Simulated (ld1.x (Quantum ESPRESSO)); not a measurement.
**Pseudopotential generation for Pd: ultrasoft, PBE**

Do these settings give a usable potential? It is generated, then checked for transferability, scattering, ghosts and hardness.

Method: ld1.x (Quantum ESPRESSO) 7.5, PBE, scalar-relativistic.

## (1) The design

Typed settings, in words:

```
element                 : palladium (Pd, Z = 46)
type                    : ultrasoft
frozen core             : [Kr]
valence charge          : 10
reference configuration : 4d8 5s0 5p0 (charge +2)
partial waves           : 5s (bound, empty): rcut 1.80, rcutus 2.20 bohr; 5s channel at -1.15 Ry: rcut 1.80, rcutus 2.20 bohr; 5p (bound, empty): rcut 1.00, rcutus 1.10 bohr; 5p channel at -0.05 Ry: rcut 1.00, rcutus 1.10 bohr; 4d (bound): rcut 1.20, rcutus 1.50 bohr; 4d channel at 2.95 Ry: rcut 1.20, rcutus 1.50 bohr
local potential         : all-electron potential smoothed inside 1.55 bohr (lloc = -1)
core correction         : Bessel-smoothed model core inside 0.60 bohr
augmentation charge     : PSQ, radius 0.90 bohr
```

The outer shells as boxes (Hund's rule for the drawing; the calculation is spin-unpolarised):

```
[Kr] core
4d [↑↓][↑↓][↑↓][↑ ][↑ ]
5s [  ]
5p [  ][  ][  ]
```

An earlier all-electron run gives the scale for the radii.

All-electron outer shells of the reference configuration (PBE, scalar-relativistic, ld1.x):

```tsv
shell	level (eV)	outermost node (bohr)	outermost maximum (bohr)
4p	-76.10	0.46	0.91
4d	-27.33	0.45	1.07
5s	-20.25	1.13	2.27
5p	-14.08	1.26	2.74
4f	-3.93	–	5.88
```

## (2) Generation

Pd.in reads:

```
 &input
   title='Pd', zed=46., rel=1, dft='PBE', iswitch=3,
   config='[Kr] 4d8 5s0 5p0',
   nld=3, rlderiv=2.40, eminld=-4.0, emaxld=5.0, deld=0.02
 /
 &inputp
   pseudotype=3, tm=.true., lloc=-1, rcloc=1.55,
   nlcc=.true., new_core_ps=.true., rcore=0.60,
   which_augfun='PSQ', rmatch_augfun=0.90,
   file_pseudopw='Pd.UPF', file_wfcaegen='ae.wfc', file_wfcncgen='nc.wfc', file_beta='beta', file_chi='chi', file_wfcusgen='us.wfc'
 /
6
5S  1  0   0.00   0.00  1.80  2.20  0.0
5S  1  0   0.00  -1.15  1.80  2.20  0.0
5P  2  1   0.00   0.00  1.00  1.10  0.0
5P  2  1   0.00  -0.05  1.00  1.10  0.0
4D  3  2   8.00   0.00  1.20  1.50  0.0
4D  3  2   0.00   2.95  1.20  1.50  0.0
 &test
   configts(1)='4d8 5s0 5p0'
 /
```

The run is started by

```
$ ld1.x < Pd.in > Pd.out
```

The output, Pd.out (without the banner and most projector matrices):

```text
     Program LD1 v.7.5
     --------------------------- All-electron run ----------------------------

     Pd
     scalar relativistic calculation

     atomic number is 46.00
     dft =PBE   lsd =0 sic =0 latt =0  beta=0.20 tr2=1.0E-14
     Exchange-correlation= PBE
                           (   1   4   3   4   0   0   0)
     mesh =1235 r(mesh) =  99.12271 a.u. xmin = -7.00 dx = 0.01250
     1 Ry =  13.60569312 eV, c = 137.03599908

     n l     nl                  e(Ry)          e(Ha)          e(eV)
     1 0     1S 1( 2.00)     -1778.0628      -889.0314    -24191.7768
     2 0     2S 1( 2.00)      -261.2021      -130.6011     -3553.8362
     2 1     2P 1( 6.00)      -234.3697      -117.1848     -3188.7620
     3 0     3S 1( 2.00)       -48.6252       -24.3126      -661.5799
     3 1     3P 1( 6.00)       -39.8058       -19.9029      -541.5854
     4 0     4S 1( 2.00)        -8.1202        -4.0601      -110.4808
     4 1     4P 1( 6.00)        -5.5929        -2.7964       -76.0947
     3 2     3D 1(10.00)       -25.8009       -12.9005      -351.0394
     4 2     4D 1( 8.00)        -2.0084        -1.0042       -27.3256
     5 0     5S 1( 0.00)        -1.4882        -0.7441       -20.2478
     5 1     5P 1( 0.00)        -1.0347        -0.5174       -14.0780

     final scf error:  5.8E-15 reached in  25 iterations

     Etot =  -10089.588436 Ry,   -5044.794218 Ha, -137275.843995 eV

     Ekin =   10465.710933 Ry,    5232.855467 Ha,  142393.251273 eV
     Encl =  -24301.015783 Ry,  -12150.507891 Ha, -330632.163320 eV
     Eh   =    4031.941593 Ry,    2015.970797 Ha,   54857.360007 eV
     Exc  =    -286.225179 Ry,    -143.112590 Ha,   -3894.291955 eV

     normalization and overlap integrals

     s(1S/1S) =  1.000000  <r> =   0.0319  <r2> =    0.0014  r(max) =   0.0207
     s(2S/2S) =  1.000000  <r> =   0.1383  <r2> =    0.0226  r(max) =   0.1175
     s(2P/2P) =  1.000000  <r> =   0.1206  <r2> =    0.0178  r(max) =   0.0938
     s(3S/3S) =  1.000000  <r> =   0.3793  <r2> =    0.1646  r(max) =   0.3401
     s(3P/3P) =  1.000000  <r> =   0.3787  <r2> =    0.1666  r(max) =   0.3358
     s(4S/4S) =  1.000000  <r> =   0.9424  <r2> =    1.0060  r(max) =   0.8469
     s(4P/4P) =  1.000000  <r> =   1.0332  <r2> =    1.2221  r(max) =   0.9129
     s(3D/3D) =  1.000000  <r> =   0.3576  <r2> =    0.1526  r(max) =   0.2819
     s(4D/4D) =  1.000000  <r> =   1.3730  <r2> =    2.2575  r(max) =   1.0740
     s(5S/5S) =  1.000000  <r> =   2.5978  <r2> =    7.5949  r(max) =   2.2736
     s(5P/5P) =  1.000000  <r> =   3.1417  <r2> =   11.1278  r(max) =   2.7425

     ------------------------ End of All-electron run ------------------------

     --------------------- Generating US pseudopotential ---------------------

      Generating local potential from pseudized AE potential:
      Matching radius rcloc =   1.5500

      Local pseudo, rcloc= 1.563 Estimated cut-off energy=     9.81 Ry

      Computing core charge for nlcc:

       r > 0.60 : true rho core
      Core charge pseudized with two Bessel functions
      Integrated core pseudo-charge :  22.59
      Wfc-us  5S rcutus= 2.217  Estimated cut-off energy=     8.92 Ry
      Wfc-us  5S rcutus= 2.217  Estimated cut-off energy=     9.36 Ry
      Wfc-us  5P rcutus= 1.101  Estimated cut-off energy=    78.36 Ry
      Wfc-us  5P rcutus= 1.101  Estimated cut-off energy=    82.37 Ry
      Wfc-us  4D rcutus= 1.486  Estimated cut-off energy=    52.06 Ry
      Wfc-us  4D rcutus= 1.486  Estimated cut-off energy=    88.66 Ry

     Q pseudized with Bessel functions
     Expected ecutrho=     467.3070 due to l1=  2   l2=  2

     ------------------- End of pseudopotential generation -------------------

     [... the all-electron block is printed once more ...]


     Computing logarithmic derivative in   2.40519

       Warning: n=2, l=1 expected 0 nodes, found 1
       Setting wfc to zero for this iteration
       (This warning will only be printed once per wavefunction)

       Zero norm: self consistency problem; state:  3 (l=  1, j=0.0)
     Computing logarithmic derivative in   2.40519
     Computing the partial wave expansion
     R is outside the sphere for l=    0 j= 0.00
     R is outside the sphere for l=    0 j= 0.00
     R is outside the sphere for l=    1 j= 0.00
     R is outside the sphere for l=    1 j= 0.00
     R is outside the sphere for l=    2 j= 0.00
     R is outside the sphere for l=    2 j= 0.00

     ---------------------- Testing the pseudopotential ----------------------

     Pd
     scalar relativistic calculation

     atomic number is 46.00   valence charge is 10.00
     dft =PBE   lsd =0 sic =0 latt =0  beta=0.20 tr2=1.0E-14
     mesh =1235 r(mesh) =  99.12271 xmin = -7.00 dx = 0.01250

     n l     nl             e AE (Ry)        e PS (Ry)    De AE-PS (Ry)
     3 2     4D   1( 8.00)       -2.00839       -2.00840        0.00001
     1 0     5S   1( 0.00)       -1.48819       -1.48819        0.00000
     2 1     5P   1( 0.00)       -1.03472       -1.03472        0.00000

     eps = 1.1E-17  iter =  4

     Etot =  -10089.588436 Ry,   -5044.794218 Ha, -137275.843995 eV
     Etotps =  -133.986724 Ry,     -66.993362 Ha,   -1822.982252 eV

     Ekin =      46.527336 Ry,      23.263668 Ha,     633.036661 eV
     Encl =    -131.276548 Ry,     -65.638274 Ha,   -1786.108423 eV
     Ehrt =      42.131626 Ry,      21.065813 Ha,     573.229970 eV
     Ecxc =     -90.355012 Ry,     -45.177506 Ha,   -1229.342562 eV
     (Ecc =     -76.967665 Ry,     -38.483832 Ha,   -1047.198429 eV)
     Epseu=      -1.014127 Ry,      -0.507063 Ha,     -13.797898 eV

     ---------------------- End of pseudopotential test ----------------------
```

It took 5 s on 1 thread of Intel Xeon Platinum 8259CL at 2.50GHz, shared host. (Generation and the later configuration tests together.)

All-electron and pseudo partial waves u(r) = r·R(r), from the program's wave files:

| r (bohr) | 5s AE | 5s PS | 4d AE | 4d PS |
| --- | --- | --- | --- | --- |
| 0.110 | -0.1332 | 0.0192 | -0.2415 | 0.0043 |
| 0.220 | 0.1646 | 0.0395 | -0.4549 | 0.0327 |
| 0.330 | 0.1935 | 0.0620 | -0.3225 | 0.1021 |
| 0.440 | -0.0052 | 0.0876 | -0.0191 | 0.2165 |
| 0.550 | -0.2125 | 0.1169 | 0.2979 | 0.3663 |
| 0.660 | -0.3303 | 0.1505 | 0.5571 | 0.5311 |
| 0.770 | -0.3469 | 0.1885 | 0.7396 | 0.6856 |
| 0.880 | -0.2851 | 0.2308 | 0.8498 | 0.8074 |
| 0.990 | -0.1748 | 0.2770 | 0.9017 | 0.8823 |
| 1.100 | -0.0415 | 0.3263 | 0.9112 | 0.9086 |
| 1.210 | 0.0963 | 0.3777 | 0.8916 | 0.8947 |
| 1.320 | 0.2273 | 0.4300 | 0.8535 | 0.8554 |
| 1.430 | 0.3447 | 0.4819 | 0.8046 | 0.8047 |
| 1.540 | 0.4455 | 0.5318 | 0.7498 | 0.7498 |
| 1.650 | 0.5287 | 0.5783 | 0.6929 | 0.6929 |
| 1.760 | 0.5947 | 0.6198 | 0.6360 | 0.6360 |
| 1.870 | 0.6446 | 0.6552 | 0.5808 | 0.5808 |
| 1.980 | 0.6800 | 0.6832 | 0.5282 | 0.5282 |
| 2.090 | 0.7025 | 0.7030 | 0.4786 | 0.4786 |
| 2.200 | 0.7139 | 0.7139 | 0.4324 | 0.4324 |
| 2.310 | 0.7158 | 0.7158 | 0.3898 | 0.3898 |
| 2.420 | 0.7099 | 0.7099 | 0.3505 | 0.3505 |
| 2.530 | 0.6975 | 0.6975 | 0.3147 | 0.3147 |
| 2.640 | 0.6799 | 0.6799 | 0.2820 | 0.2820 |
| 2.750 | 0.6582 | 0.6582 | 0.2524 | 0.2524 |
| 2.860 | 0.6333 | 0.6333 | 0.2255 | 0.2255 |

(Part 1 of 2 ends here.)
